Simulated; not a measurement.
Working through vertical energies of changing the electron count of C₂H₇SSb, SMILES C[CH](S)[SbH2]

With the program, Python API.

Interactive session:
```pycon
>>> import dft as az
>>> from ase import Atoms
>>> BASIS_SET = "def2-SVPD"
>>> XC = "PBE"
>>> def energy_of(molecule, charge=0, unpaired=0):
...     calc = molecule.calculation().basis(gaussian=BASIS_SET).functional(XC)
...     if charge:
...         calc = calc.charge(charge)
...     if unpaired:
...         calc = calc.spin("collinear", total=unpaired)
...     return calc.run(threads=1).report["free_energy_ev"]
...
>>> atoms = Atoms(["C", "C", "S", "Sb", "H", "H", "H", "H", "H", "H", "H"], positions=[
...     (-0.7513, 0.8765, -0.1636),
...     (-0.2626, -0.3814, 0.4038),
...     (0.3567, -0.0884, 2.0656),
...     (1.3998, -1.1608, -0.8551),
...     (0.009, 1.6746, -0.2566),
...     (-1.6171, 1.3286, 0.4656),
...     (-1.1802, 0.7428, -1.1882),
...     (-1.0398, -1.1093, 0.4501),
...     (0.6492, -1.4408, 2.3356),
...     (2.1178, 0.3994, -0.9377),
...     (0.384, -0.8981, -2.299),
... ])
>>> mol = az.Crystal.molecule_from_ase(atoms)
>>> # total-energy differences at one geometry
>>> parent = energy_of(mol, 0, 0)
>>> cation = energy_of(mol, 1, 1)
>>> print(f"E(N)   = {parent:.5f} eV")
E(N)   = -19547.62077 eV
>>> print(f"E(N-1) = {cation:.5f} eV  (1 unpaired)")
E(N-1) = -19539.44403 eV  (1 unpaired)
>>> print(f"vertical ionisation energy {cation - parent:.3f} eV")
vertical ionisation energy 8.177 eV
```

At this unrelaxed geometry removing an electron costs 8.18 eV.

Total energies depend on the basis set; only differences at equal settings carry meaning. The geometry is a force-field or estimated start, not a minimum of this method, and the basis set is short of its limit. All parts are taken at fixed geometry, without zero-point energy. At an unrelaxed start these energies can be a whole eV from those at the minimum, and a small affinity can change sign. def2 sets replace the cores of elements past krypton by effective core potentials. The whole script took 17 s on 1 thread of Arm Neoverse V2 (shared host), peak memory 0.32 GiB.
